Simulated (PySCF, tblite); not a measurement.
# C₃H₅BO₂S: geometry, infrared bands and NMR shifts

What infrared bands and NMR shifts should C₃H₅BO₂S (`COB(O)C=C=S`) show?

The runs use tblite 0.8.0 and PySCF 2.14.0, with density-fitted response routines of our own; the level of theory stands in each step. All values are computed, except where a source is named. Atoms are numbered from 0 throughout.

### 1 The starting structure

12 atoms, charge 0, multiplicity 1; geometry from: force field or distance geometry start.

Bonds of the start (Å): C0–O1 1.38, O1–B2 1.49, B2–O3 1.49, B2–C4 1.57, C4–C5 1.32, C5–S6 1.62, C0–H7 1.13, C0–H8 1.10, C0–H9 1.12, O3–H10 0.99, C4–H11 1.07.

### 2 Relaxing the molecule with GFN2-xTB

The job: settings as JSON, then the geometry in Å.

```
{"job": {"kind": "relax", "xc": "GFN2-xTB", "basis": "xTB"}, "charge": 0, "multiplicity": 1}
C     -1.695800    -0.745200    -0.337600
O     -0.660100    -0.065300    -0.950700
B      0.001300     0.827600     0.040900
O      0.129500     2.235300    -0.422300
C      1.226700     0.314500     0.869800
C      1.857000    -0.789000     0.519700
S      2.644800    -2.133300     0.089800
H     -1.933400    -0.228400     0.642700
H     -1.357900    -1.774400    -0.138400
H     -2.632100    -0.685800    -0.940800
H      0.818600     2.216600    -1.126000
H      1.602600     0.826700     1.726700
```

Run with:

```bash
$ OMP_NUM_THREADS=1 python probes_run.py task.json out
```

One launch serves the whole session: the jobs run in the order shown.

Standard output:

```text
step      E/eV     max force
  0    -586.09235    4.049
  1    -586.60690    2.742
  2    -586.84035    2.764
  3    -586.96273    1.396
  4    -587.04945    0.858
  5    -587.10542    0.730
  6    -587.15528    0.792
  7    -587.21197    0.893
  8    -587.27064    0.675
  9    -587.31817    0.617
 10    -587.34776    0.401
 11    -587.36661    0.393
 12    -587.38709    0.445
 13    -587.40760    0.543
 14    -587.43034    0.607
 15    -587.45564    0.728
 16    -587.50309    0.817
 17    -587.56511    0.668
 18    -587.61443    0.976
 19    -587.65298    0.706
 20    -587.69793    0.677
 21    -587.76692    1.761
 22    -587.81650    0.945
 23    -587.87632    0.404
 24    -587.90239    0.531
 25    -587.91624    0.325
 26    -587.93143    0.344
 27    -587.94420    0.352
 28    -587.95065    0.262
 29    -587.95802    0.183
 30    -587.96419    0.271
 31    -587.96968    0.290
 32    -587.97457    0.247
 33    -587.98094    0.209
 34    -587.98660    0.164
 35    -587.98995    0.149
 36    -587.99179    0.128
 37    -587.99335    0.122
 38    -587.99461    0.088
 39    -587.99548    0.063
 40    -587.99606    0.071
 41    -587.99669    0.070
 42    -587.99776    0.095
 43    -587.99960    0.128
 44    -588.00240    0.139
 45    -588.00582    0.185
 46    -588.00946    0.192
 47    -588.01359    0.165
 48    -588.01791    0.140
 49    -588.02102    0.128
 50    -588.02336    0.130
 51    -588.02557    0.129
 52    -588.02808    0.144
 53    -588.03113    0.148
 54    -588.03379    0.179
 55    -588.03583    0.266
 56    -588.03842    0.210
 57    -588.04210    0.238
 58    -588.04474    0.268
 59    -588.04824    0.239
 60    -588.05255    0.166
 61    -588.05500    0.144
 62    -588.05775    0.188
 63    -588.06044    0.162
 64    -588.06370    0.304
 65    -588.06702    0.142
 66    -588.06951    0.123
 67    -588.07229    0.142
 68    -588.07384    0.105
 69    -588.07572    0.110
 70    -588.07800    0.155
 71    -588.08042    0.179
 72    -588.08329    0.202
 73    -588.08608    0.142
 74    -588.08825    0.118
 75    -588.08959    0.198
 76    -588.09138    0.274
 77    -588.09335    0.215
 78    -588.09872    0.229
 79    -588.10112    0.129
 80    -588.10453    0.157
 81    -588.10678    0.191
 82    -588.10823    0.153
 83    -588.10943    0.266
 84    -588.11194    0.189
 85    -588.11550    0.231
 86    -588.11860    0.217
 87    -588.12027    0.180
 88    -588.12252    0.156
 89    -588.12545    0.143
 90    -588.12780    0.193
 91    -588.12786    0.172
 92    -588.12963    0.259
 93    -588.13057    0.184
 94    -588.13111    0.065
 95    -588.13142    0.082
 96    -588.13185    0.089
 97    -588.13228    0.120
 98    -588.13263    0.079
 99    -588.13295    0.105
100    -588.13325    0.105
101    -588.13356    0.087
102    -588.13381    0.073
103    -588.13397    0.051
104    -588.13407    0.030
105    -588.13414    0.024
106    -588.13418    0.014
107    -588.13420    0.013
108    -588.13425    0.014
109    -588.13430    0.016
110    -588.13435    0.016
111    -588.13439    0.019
112    -588.13444    0.026
113    -588.13449    0.027
114    -588.13455    0.031
115    -588.13460    0.028
116    -588.13464    0.020
117    -588.13468    0.020
118    -588.13471    0.018
119    -588.13474    0.017
120    -588.13479    0.017
121    -588.13487    0.029
122    -588.13507    0.046
123    -588.13551    0.071
124    -588.13610    0.102
125    -588.13705    0.108
126    -588.13820    0.120
127    -588.13762    0.124
128    -588.13898    0.041
129    -588.13913    0.052
130    -588.13931    0.058
131    -588.13954    0.036
132    -588.13968    0.046
133    -588.13986    0.014
134    -588.13993    0.029
135    -588.13997    0.006
```

Hardware: 1 thread of Arm Neoverse N1, shared host.

Along the way: (not every step is listed)

| step | energy from step 0 (eV) | largest force (eV/Å) |
| --- | --- | --- |
| 0 | 0.0000 | 4.0488 |
| 1 | -0.5145 | 2.7416 |
| 2 | -0.7480 | 2.7637 |
| 3 | -0.8704 | 1.3958 |
| 4 | -0.9571 | 0.8585 |
| 5 | -1.0131 | 0.7303 |
| 6 | -1.0629 | 0.7916 |
| 7 | -1.1196 | 0.8926 |
| 8 | -1.1783 | 0.6749 |
| 20 | -1.6056 | 0.6773 |
| 32 | -1.8822 | 0.2475 |
| 44 | -1.9100 | 0.1388 |
| 56 | -1.9461 | 0.2101 |
| 68 | -1.9815 | 0.1054 |
| 80 | -2.0122 | 0.1570 |
| 92 | -2.0373 | 0.2587 |
| 104 | -2.0417 | 0.0304 |
| 116 | -2.0423 | 0.0198 |
| 128 | -2.0466 | 0.0409 |
| 130 | -2.0470 | 0.0583 |
| 131 | -2.0472 | 0.0364 |
| 132 | -2.0473 | 0.0460 |
| 133 | -2.0475 | 0.0140 |
| 134 | -2.0476 | 0.0294 |
| 135 | -2.0476 | 0.0063 |

Close pairs (by a distance rule), those that changed most:

| bond | before (Å) | after (Å) | change (Å) |
| --- | --- | --- | --- |
| B2–O3 | 1.487 | 1.353 | -0.135 |
| O1–B2 | 1.489 | 1.355 | -0.134 |
| C5–S6 | 1.616 | 1.559 | -0.057 |
| C0–H7 | 1.133 | 1.093 | -0.041 |
| O3–H10 | 0.985 | 0.957 | -0.028 |
| C0–H9 | 1.115 | 1.090 | -0.025 |
| C4–C5 | 1.318 | 1.295 | -0.024 |
| C0–O1 | 1.382 | 1.404 | +0.022 |

The next job starts from the end point, and lists it.

### 3 Infrared spectrum with GFN2-xTB

The job: settings as JSON, then the geometry in Å.

```
{"job": {"kind": "ir", "xc": "GFN2-xTB", "basis": "xTB"}, "charge": 0, "multiplicity": 1}
C     -1.372302    -0.794746    -0.466599
O     -0.941138     0.535230    -0.599702
B      0.237981     1.032112    -0.152740
O      0.490048     2.344058    -0.366446
C      1.357018     0.229228     0.598166
C      1.358292    -1.023427     0.924706
S      1.351280    -2.532985     1.314315
H     -1.454821    -1.073661     0.586829
H     -0.679338    -1.480585    -0.960024
H     -2.352457    -0.867380    -0.939007
H     -0.211917     2.804716    -0.826464
H      2.218552     0.826755     0.860938
```

Standard output:

```text
mode    cm-1     km/mol
  1      43.5      1.21
  2     103.9      0.62
  3     106.9      0.48
  4     181.9      2.43
  5     189.5      1.64
  6     309.0     14.12
  7     350.3      1.17
  8     386.4      4.72
  9     430.8      2.23
 10     517.0     30.51
 11     588.3    129.56
 12     642.4    169.73
 13     697.6      0.55
 14     877.1    281.61
 15     947.8     70.21
 16    1083.0      8.59
 17    1098.7     43.36
 18    1128.2      1.02
 19    1145.0      2.41
 20    1243.3    564.02
 21    1274.3    561.97
 22    1412.0      8.85
 23    1469.7      8.67
 24    1476.9     13.32
 25    1886.3    824.58
 26    2953.2     34.01
 27    2962.9     27.84
 28    2994.6     19.23
 29    3038.9      2.35
 30    3625.3     23.93
```

Hardware: 1 thread of Arm Neoverse N1, shared host.

The strongest bands and the atoms that carry them (share of the mass-weighted mode):

| cm⁻¹ | km/mol | atoms |
| --- | --- | --- |
| 588 | 129.6 | H10 78 % |
| 642 | 169.7 | H11 38 %, B2 31 %, C4 23 % |
| 877 | 281.6 | H10 24 %, S6 12 %, H11 11 %, C4 11 % |
| 948 | 70.2 | H10 34 %, H11 32 %, C4 10 %, S6 10 % |
| 1099 | 43.4 | O1 25 %, C0 22 %, C4 13 %, O3 12 % |
| 1243 | 564.0 | B2 53 %, O1 16 % |
| 1274 | 562.0 | B2 62 %, O1 15 %, O3 13 % |
| 1886 | 824.6 | C5 67 %, C4 29 % |

### 4 NMR shieldings: PBE0/pcSseg-1

Same as in step 3 but for these lines:

```diff
@@ -1,2 +1,2 @@
-{"job": {"kind": "ir", "xc": "GFN2-xTB", "basis": "xTB"}, "charge": 0, "multiplicity": 1}
+{"job": {"kind": "nmr", "xc": "PBE0", "basis": "pcSseg-1"}, "charge": 0, "multiplicity": 1}
 C     -1.372302    -0.794746    -0.466599
```

Method: GIAO PBE0/pcSseg-1 NMR shielding, non-relativistic, gas phase.

Standard output:

```text
coarse grid: 11240 points
cycle   1  E = -690.1703856643  dE =  1.089e+00  |g| = 8.315e-01  |ddm| = 3.342e+00
cycle   2  E = -690.0037243662  dE =  1.667e-01  |g| = 1.238e+00  |ddm| = 1.369e+00
cycle   3  E = -690.2949412774  dE = -2.912e-01  |g| = 1.167e-01  |ddm| = 9.195e-01
cycle   4  E = -690.2980327577  dE = -3.091e-03  |g| = 6.746e-02  |ddm| = 1.823e-01
cycle   5  E = -690.2991604837  dE = -1.128e-03  |g| = 1.523e-02  |ddm| = 5.849e-02
cycle   6  E = -690.2992090311  dE = -4.855e-05  |g| = 4.596e-03  |ddm| = 1.522e-02
cycle   7  E = -690.2992127782  dE = -3.747e-06  |g| = 2.931e-03  |ddm| = 6.633e-03
final grid: 105856 points
cycle   8  E = -690.3612462732  dE =  7.216e-06  |g| = 1.656e-02  |ddm| = 2.916e-02
cycle   9  E = -690.3610285597  dE =  2.177e-04  |g| = 3.243e-02  |ddm| = 4.173e-02
cycle  10  E = -690.3613108503  dE = -2.823e-04  |g| = 3.268e-03  |ddm| = 3.133e-02
cycle  11  E = -690.3613136470  dE = -2.797e-06  |g| = 3.650e-04  |ddm| = 2.870e-03
cycle  12  E = -690.3613136672  dE = -2.024e-08  |g| = 1.389e-04  |ddm| = 3.659e-04
cycle  13  E = -690.3613136712  dE = -3.999e-09  |g| = 4.220e-05  |ddm| = 1.353e-04
cycle  14  E = -690.3613136716  dE = -3.871e-10  |g| = 1.683e-05  |ddm| = 4.096e-05
converged SCF energy = -690.3613136716

GIAO shielding tensors (ppm)
atom      isotropic    diamagn.    paramagn.     s11        s22        s33       span
  0 C      129.938     246.341    -116.403    106.309    107.407    176.099     69.790
  1 O      223.732     395.267    -171.535     70.151    298.706    302.339    232.188
  2 B       72.888     194.159    -121.271     56.622     71.914     90.127     33.505
  3 O      215.085     386.267    -171.182    133.238    252.901    259.116    125.878
  4 C      136.471     262.390    -125.919     36.589    142.852    229.970    193.381
  5 C      -66.106     266.101    -332.207   -203.460    -84.074     89.216    292.675
  6 S      281.501    1057.781    -776.281    104.986    182.777    556.739    451.753
  7 H       27.613      31.262      -3.649     23.671     26.912     32.258      8.587
  8 H       27.599      31.306      -3.707     23.588     27.008     32.202      8.614
  9 H       27.759      28.806      -1.047     23.647     26.239     33.392      9.745
 10 H       28.035      31.494      -3.459     22.179     23.735     38.190     16.011
 11 H       27.235      28.791      -1.555     23.615     26.642     31.449      7.834
```

Run time: 35 s. Hardware: 1 thread of Arm Neoverse N1, shared host; peak memory 0.71 GiB.

Shifts follow as δ = σ(reference) − σ, with reference shieldings (ppm) from runs at the same level and on the same kind of geometry: ¹H TMS 31.72, ¹³C TMS 186.9, ¹⁷O H2O 336.1, ¹¹B BF3·OEt2 100.1, ³³S CS2 504. The references are single molecules in the gas phase, so shifts against H2O, NH3, PH3, H3PO4 or CFCl3 are not on the usual liquid scales and can be off by tens of ppm. Atoms listed in one row are averaged.

| atoms | environment | σ (ppm) | δ (ppm) | δ scaled to CDCl3 |
| --- | --- | --- | --- | --- |
| C5 | cumulene carbon | -66.1 | 253.0 | 240.6 |
| C0 | methyl carbon bonded to O | 129.9 | 57.0 | 53.7 |
| C4 | alkene CH | 136.5 | 50.5 | 47.3 |
| H11 | hydrogen on an alkene CH | 27.24 | 4.48 | 4.33 |
| H7, H8, H9 | hydrogen on a methyl carbon bonded to O | 27.66 | 4.06 | 3.93 |
| H10 | hydrogen on an oxygen bonded to B | 28.03 | 3.68 | – |
| O3 | oxygen bonded to B, H | 215.1 | 121.0 | – |
| O1 | oxygen bonded to C, B | 223.7 | 112.3 | – |
| B2 | boron bonded to C, 2 O | 72.9 | 27.2 | – |
| S6 | thione sulfur | 282 | 222 | – |

The scaled column applies a straight-line fit of computed shieldings to shifts measured in CDCl3, with any fitted terms for Cl, Br or S neighbours (root-mean-square error 0.16 ppm for H, 1.9 ppm for C).

Charges from the same density, by scheme (e):

| atoms | Mulliken | IAO | Hirshfeld | ESP fit |
| --- | --- | --- | --- | --- |
| C0 | -0.03 | -0.20 | -0.03 | 0.05 |
| O1 | -0.51 | -0.41 | -0.19 | -0.48 |
| B2 | 0.62 | 0.50 | 0.24 | 0.72 |
| O3 | -0.39 | -0.55 | -0.26 | -0.72 |
| C4 | -0.43 | -0.43 | -0.16 | -0.46 |
| C5 | -0.05 | -0.03 | 0.05 | 0.01 |
| S6 | 0.00 | 0.08 | -0.03 | -0.03 |

Mayer bond orders: C0–O1 0.88, O1–B2 1.17, B2–O3 1.26, B2–C4 0.88, C4–C5 1.78, C5–S6 1.91.

### 5 Results

| quantity | value |
| --- | --- |
| strongest single infrared mode (GFN2-xTB) | 1886 cm⁻¹, 825 km/mol |
| zero-point energy (GFN2-xTB) | 50.3 kcal/mol |
| ¹³C shifts against TMS (PBE0/pcSseg-1) | 253.0, 57.0, 50.5 ppm |
| ¹H shifts against TMS (PBE0/pcSseg-1, means over atoms taken as alike) | 4.48, 4.06, 3.68 ppm |
| ¹⁷O shifts against H2O (PBE0/pcSseg-1) | 121.0, 112.3 ppm |
| ¹¹B shifts against BF3·OEt2 (PBE0/pcSseg-1) | 27.2 ppm |
| ³³S shifts against CS2 (PBE0/pcSseg-1) | 222 ppm |

In words: Relaxing lowered the energy by 2.048 eV in 135 steps; the close pair that moved most is B2–O3, from 1.487 to 1.353 Å. All 30 modes are real, so the xTB geometry is a minimum. The strongest single mode, at 1886 cm⁻¹, moves mainly C5. GFN2-xTB is a fitted tight-binding method: band positions and strengths are rough. Its intensities can rank the bands wrongly. The most deshielded hydrogen is H11 (hydrogen on an alkene CH), at 4.48 ppm: attached to an sp2 carbon and in the plane of the double bond. At PBE0/pcSseg-1: The widest tensor belongs to S6: span 452 ppm, with a paramagnetic part of -776 ppm.
